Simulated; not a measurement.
# An N vacancy in zincblende GaN, 63 atoms, charge 0

How high is the barrier for this jump? The start is relaxed, a band joins it to the far end, and PBEsol and HSE06 are the levels used.

Program: an electronic-structure code, PAW, plane waves. These are calculated values, not measurements.

### 1 Starting point

63 atoms (32 Ga, 31 N); a = 8.996 Å, b = 8.996 Å, c = 8.996 Å, α = 90.00°, β = 90.00°, γ = 90.00°. All atoms were shaken off their sites by about 0.02 Å along each axis. Defect site 1: (0.625, 0.625, 0.625). Starting moments add up to 1 μB.

The runs, in order: (2) PBEsol relaxation at the single k point (¼, ¼, ¼), on 1 × NVIDIA GB200 with 8 threads of Arm Neoverse-V2; (3) HSE06 single point at the single k point (¼, ¼, ¼), on 1 × NVIDIA GB200 with 8 threads of Arm Neoverse-V2; (4) PBEsol band at the single k point (¼, ¼, ¼), on 1 × NVIDIA GB200 with 8 threads of Arm Neoverse-V2; (5) HSE06 single point at the single k point (¼, ¼, ¼), on 1 × NVIDIA GB200 with 8 threads of Arm Neoverse-V2.

### 2 Relaxing the atoms with PBEsol

Input file in.yaml:

```yaml
crystal:
  lattice:
    - [8.996242, 0.000000, 0.000000]
    - [0.000000, 8.996242, 0.000000]
    - [0.000000, 0.000000, 8.996242]
  atoms:
    - { symbol: Ga, position: [0.000712, 0.000379, 0.004349] }
    - { symbol: Ga, position: [0.999551, 0.000816, 0.499746] }
    - { symbol: Ga, position: [0.998736, 0.498596, 0.002175] }
    - { symbol: Ga, position: [0.999467, 0.503722, 0.500149] }
    - { symbol: Ga, position: [0.496478, 0.001357, 0.001021] }
    - { symbol: Ga, position: [0.503092, 0.001065, 0.498822] }
    - { symbol: Ga, position: [0.499053, 0.497706, 0.995894] }
    - { symbol: Ga, position: [0.501761, 0.498938, 0.503079], spin: 0.25 }
    - { symbol: Ga, position: [0.250604, 0.249349, 0.000865] }
    - { symbol: Ga, position: [0.246946, 0.249049, 0.498578] }
    - { symbol: Ga, position: [0.248949, 0.748898, 0.001803] }
    - { symbol: Ga, position: [0.248333, 0.753677, 0.501182] }
    - { symbol: Ga, position: [0.748746, 0.254851, 0.000946] }
    - { symbol: Ga, position: [0.745835, 0.249710, 0.499859] }
    - { symbol: Ga, position: [0.749007, 0.751122, 0.996998] }
    - { symbol: Ga, position: [0.748702, 0.748802, 0.502299], spin: 0.25 }
    - { symbol: Ga, position: [0.252552, 0.998717, 0.254960] }
    - { symbol: Ga, position: [0.248922, 0.001174, 0.750474] }
    - { symbol: Ga, position: [0.250799, 0.501511, 0.249925] }
    - { symbol: Ga, position: [0.250612, 0.500092, 0.750950] }
    - { symbol: Ga, position: [0.745648, 0.000220, 0.249896] }
    - { symbol: Ga, position: [0.749697, 0.999649, 0.747921] }
    - { symbol: Ga, position: [0.750347, 0.497768, 0.249730] }
    - { symbol: Ga, position: [0.753103, 0.501092, 0.750204], spin: 0.25 }
    - { symbol: Ga, position: [0.004170, 0.250254, 0.250240] }
    - { symbol: Ga, position: [0.001337, 0.251505, 0.749576] }
    - { symbol: Ga, position: [0.001065, 0.750404, 0.249282] }
    - { symbol: Ga, position: [0.000020, 0.753026, 0.750383] }
    - { symbol: Ga, position: [0.502196, 0.245373, 0.254782] }
    - { symbol: Ga, position: [0.501453, 0.251639, 0.752351] }
    - { symbol: Ga, position: [0.502306, 0.752459, 0.249495] }
    - { symbol: Ga, position: [0.497442, 0.751010, 0.748106], spin: 0.25 }
    - { symbol: N, position: [0.125029, 0.126006, 0.125109] }
    - { symbol: N, position: [0.127102, 0.126007, 0.627346] }
    - { symbol: N, position: [0.125384, 0.623054, 0.122294] }
    - { symbol: N, position: [0.127878, 0.625373, 0.625624] }
    - { symbol: N, position: [0.628166, 0.124642, 0.127727] }
    - { symbol: N, position: [0.629948, 0.123646, 0.622152] }
    - { symbol: N, position: [0.620988, 0.623599, 0.125375] }
    - { symbol: N, position: [0.374695, 0.377443, 0.124975] }
    - { symbol: N, position: [0.371809, 0.375821, 0.626942] }
    - { symbol: N, position: [0.374557, 0.875659, 0.127902] }
    - { symbol: N, position: [0.372695, 0.870309, 0.622336] }
    - { symbol: N, position: [0.875538, 0.373523, 0.124419] }
    - { symbol: N, position: [0.870265, 0.372774, 0.624034] }
    - { symbol: N, position: [0.874710, 0.877397, 0.122847] }
    - { symbol: N, position: [0.872286, 0.879029, 0.625682] }
    - { symbol: N, position: [0.372146, 0.120718, 0.372338] }
    - { symbol: N, position: [0.373893, 0.127715, 0.870670] }
    - { symbol: N, position: [0.372648, 0.627666, 0.373681] }
    - { symbol: N, position: [0.374526, 0.624292, 0.873361] }
    - { symbol: N, position: [0.875796, 0.123771, 0.373677] }
    - { symbol: N, position: [0.877289, 0.128638, 0.871901] }
    - { symbol: N, position: [0.876250, 0.625094, 0.371970] }
    - { symbol: N, position: [0.875030, 0.624726, 0.875163] }
    - { symbol: N, position: [0.124347, 0.379463, 0.375880] }
    - { symbol: N, position: [0.124794, 0.375468, 0.870897] }
    - { symbol: N, position: [0.128536, 0.873325, 0.373588] }
    - { symbol: N, position: [0.124823, 0.874623, 0.874047] }
    - { symbol: N, position: [0.625769, 0.375503, 0.377595] }
    - { symbol: N, position: [0.624400, 0.373867, 0.876789] }
    - { symbol: N, position: [0.628101, 0.873542, 0.373922] }
    - { symbol: N, position: [0.622216, 0.872103, 0.871434] }
  symmetry: { detect: false }
kpoints:
  mp_grid: { grid: [1, 1, 1], shift: [0.25, 0.25, 0.25] }
hamiltonian:
  xc: pbesol
magnetization:
  spin_polarized: true
scf:
  occupations: { method: fermi_dirac, width: 0.01 }
relax:
  f_tol: 0.03
  max_steps: 80
  escape_saddle: false
  adjacent_minimum: "off"
output:
  forces: true
  eigenvalues: true
  populations: true
```

Run with:

```
dft run in.yaml --threads 8 --pin off --max-ram 118750MiB --runs-dir r --events-out ev --progress --plain --backend cuda --devices 0, --max-vram 170GiB
```

The log of this run was not kept. Its report gave:

```csv
item,value
plane waves,14147
k points,1
bands,349
electrons,571
SCF iterations of the last step,7
free energy (eV),-131548.4303
E at zero smearing (eV),-131548.4303
Fermi energy (eV),11.837
magnetisation (μB),1.000
largest force (eV/Å),0.023 on atom 16
```

Run time: 5.3 s. Hardware: 1 × NVIDIA GB200 with 8 threads of Arm Neoverse-V2, shared host; peak host memory 1.9 GiB.

Step by step:

```csv
accepted step,energy change (eV),largest force component (eV/Å),SCF cycles
1,0.000,1.280,12
2,-0.555,0.646,5
3,-0.745,0.132,6
4,-0.748,0.119,7
5,-0.754,0.018,7
```

Largest shifts, less the median shift:

```csv
atom,shift (Å),dx,dy,dz
Ga32,0.093,0.090,-0.025,-0.004
Ga24,0.086,-0.051,0.064,-0.026
Ga29,0.068,-0.027,0.039,-0.049
N54,0.067,-0.040,0.002,0.054
N63,0.061,0.035,0.034,0.037
N61,0.060,0.004,0.040,-0.045
Ga16,0.058,-0.013,-0.011,0.056
Ga17,0.054,-0.026,0.007,-0.047
```

The shell about the vacant site (Å):

```csv
atom,before (Å),after (Å),own shift (Å)
Ga16,1.923,1.878,0.057
Ga24,1.959,1.878,0.086
Ga32,1.957,1.887,0.094
Ga8,1.928,1.930,0.027
N61,3.199,3.139,0.060
N45,3.165,3.141,0.050
N51,3.173,3.142,0.034
N54,3.208,3.143,0.066
```

Spacing of the frontier levels at the single k point (¼, ¼, ¼): 0.29 eV (11.692 to 11.982 eV).

Where the spin sits (Löwdin, μB): Ga8 +0.29, Ga16 +0.06, Ga24 +0.06, Ga32 +0.06, N41 +0.04, N50 +0.04.

### 3 Single point with HSE06

Input file in.yaml:

```yaml
crystal:
  lattice:
    - [8.996242, 0.000000, 0.000000]
    - [0.000000, 8.996242, 0.000000]
    - [0.000000, 0.000000, 8.996242]
  atoms:
    - { symbol: Ga, position: [0.000033, 0.000342, 0.000007] }
    - { symbol: Ga, position: [0.999906, 0.000193, 0.499869] }
    - { symbol: Ga, position: [0.999858, 0.500273, 0.999883] }
    - { symbol: Ga, position: [0.000035, 0.500515, 0.500119] }
    - { symbol: Ga, position: [0.499970, 0.000225, 0.999914] }
    - { symbol: Ga, position: [0.500298, 0.000307, 0.500167] }
    - { symbol: Ga, position: [0.500234, 0.500569, 0.999937] }
    - { symbol: Ga, position: [0.500955, 0.501151, 0.501238], spin: 0.25 }
    - { symbol: Ga, position: [0.249643, 0.249990, 0.999130] }
    - { symbol: Ga, position: [0.249276, 0.249540, 0.499116] }
    - { symbol: Ga, position: [0.251076, 0.750370, 0.999293] }
    - { symbol: Ga, position: [0.250340, 0.748911, 0.499502] }
    - { symbol: Ga, position: [0.750037, 0.251467, 0.999184] }
    - { symbol: Ga, position: [0.748684, 0.250636, 0.499497] }
    - { symbol: Ga, position: [0.750285, 0.750516, 0.000593] }
    - { symbol: Ga, position: [0.747336, 0.747531, 0.508382], spin: 0.25 }
    - { symbol: Ga, position: [0.249712, 0.999468, 0.249610] }
    - { symbol: Ga, position: [0.250995, 0.999645, 0.750056] }
    - { symbol: Ga, position: [0.249333, 0.499559, 0.249263] }
    - { symbol: Ga, position: [0.250318, 0.499862, 0.748612] }
    - { symbol: Ga, position: [0.750032, 0.999443, 0.251118] }
    - { symbol: Ga, position: [0.750348, 0.000958, 0.750225] }
    - { symbol: Ga, position: [0.748639, 0.499910, 0.250403] }
    - { symbol: Ga, position: [0.747495, 0.508152, 0.747179], spin: 0.25 }
    - { symbol: Ga, position: [0.999149, 0.249980, 0.249573] }
    - { symbol: Ga, position: [0.999241, 0.251426, 0.749963] }
    - { symbol: Ga, position: [0.999125, 0.750363, 0.251118] }
    - { symbol: Ga, position: [0.000641, 0.750591, 0.750197] }
    - { symbol: Ga, position: [0.499236, 0.249682, 0.249244] }
    - { symbol: Ga, position: [0.499588, 0.250642, 0.748607] }
    - { symbol: Ga, position: [0.499657, 0.748930, 0.250440] }
    - { symbol: Ga, position: [0.507458, 0.748131, 0.747573], spin: 0.25 }
    - { symbol: N, position: [0.124924, 0.125163, 0.124829] }
    - { symbol: N, position: [0.124512, 0.124843, 0.625232] }
    - { symbol: N, position: [0.124524, 0.625603, 0.124509] }
    - { symbol: N, position: [0.124824, 0.625258, 0.624936] }
    - { symbol: N, position: [0.625318, 0.124855, 0.124488] }
    - { symbol: N, position: [0.625011, 0.125117, 0.624963] }
    - { symbol: N, position: [0.624964, 0.625256, 0.124761] }
    - { symbol: N, position: [0.374663, 0.374999, 0.123792] }
    - { symbol: N, position: [0.373333, 0.373658, 0.624239] }
    - { symbol: N, position: [0.375477, 0.874764, 0.124870] }
    - { symbol: N, position: [0.377751, 0.872238, 0.624751] }
    - { symbol: N, position: [0.874499, 0.375744, 0.124859] }
    - { symbol: N, position: [0.871914, 0.378089, 0.624706] }
    - { symbol: N, position: [0.874999, 0.875326, 0.125636] }
    - { symbol: N, position: [0.875642, 0.875955, 0.626110] }
    - { symbol: N, position: [0.374739, 0.124173, 0.374626] }
    - { symbol: N, position: [0.375431, 0.125167, 0.874534] }
    - { symbol: N, position: [0.373619, 0.624461, 0.373581] }
    - { symbol: N, position: [0.377846, 0.625143, 0.871771] }
    - { symbol: N, position: [0.874560, 0.125174, 0.375315] }
    - { symbol: N, position: [0.875019, 0.126099, 0.874998] }
    - { symbol: N, position: [0.871834, 0.625191, 0.377820] }
    - { symbol: N, position: [0.875460, 0.626398, 0.875397] }
    - { symbol: N, position: [0.123909, 0.374965, 0.374557] }
    - { symbol: N, position: [0.124826, 0.375737, 0.874508] }
    - { symbol: N, position: [0.124890, 0.874818, 0.375344] }
    - { symbol: N, position: [0.125761, 0.875299, 0.875023] }
    - { symbol: N, position: [0.624195, 0.373851, 0.373528] }
    - { symbol: N, position: [0.624841, 0.378259, 0.871732] }
    - { symbol: N, position: [0.624911, 0.872082, 0.377894] }
    - { symbol: N, position: [0.626130, 0.875763, 0.875396] }
  symmetry: { detect: false }
kpoints:
  mp_grid: { grid: [1, 1, 1], shift: [0.25, 0.25, 0.25] }
hamiltonian:
  xc: hse06
magnetization:
  spin_polarized: true
scf:
  occupations: { method: fermi_dirac, width: 0.01 }
output:
  forces: true
  eigenvalues: true
  populations: true
  eigenstates: { kpoints: [[0.25, 0.25, 0.25]], e_range: [-6.0, 6.0], localisation: true }
```

Run with:

```
dft run in.yaml --threads 8 --pin off --max-ram 118750MiB --runs-dir r --events-out ev --progress --plain --backend cuda --devices 0, --max-vram 170GiB
```

The log of this run was not kept. Its report gave:

```csv
item,value
plane waves,14147
k points,1
bands,349
electrons,571
SCF iterations,28
outer exchange loops,2
free energy (eV),-133000.6451
E at zero smearing (eV),-133000.6451
Fermi energy (eV),12.113
magnetisation (μB),1.000
largest force (eV/Å),0.146 on atom 50
```

Run time: 26 s. Hardware: 1 × NVIDIA GB200 with 8 threads of Arm Neoverse-V2, shared host; peak host memory 3.3 GiB.

Top filled level 11.601 eV, lowest empty level 12.625 eV: 1.02 eV apart at the single k point (¼, ¼, ¼).

The states next to the gap (eigenstates.tsv), from the top filled level:

```csv
level (eV),spin,filling,atoms sharing it,main element,its share,largest atom
0.00,up,1.00,10.2,Ga,0.64,Ga8 (0.26)
1.02,down,0.00,19.6,Ga,0.59,Ga8 (0.18)
1.17,up,0.00,11.2,Ga,0.62,Ga32 (0.20)
1.18,up,0.00,11.2,Ga,0.62,Ga16 (0.22)
1.33,down,0.00,11.0,Ga,0.62,Ga32 (0.21)
1.34,down,0.00,11.1,Ga,0.62,Ga16 (0.22)
```

The largest force by HSE06 is 0.15 eV/Å, on N50: the geometry is not this level's minimum.

Largest Löwdin moments: Ga8 +0.36, Ga16 +0.07, Ga24 +0.06, Ga32 +0.06, N41 +0.04, N50 +0.04.

(Part 1 of 2 ends here.)
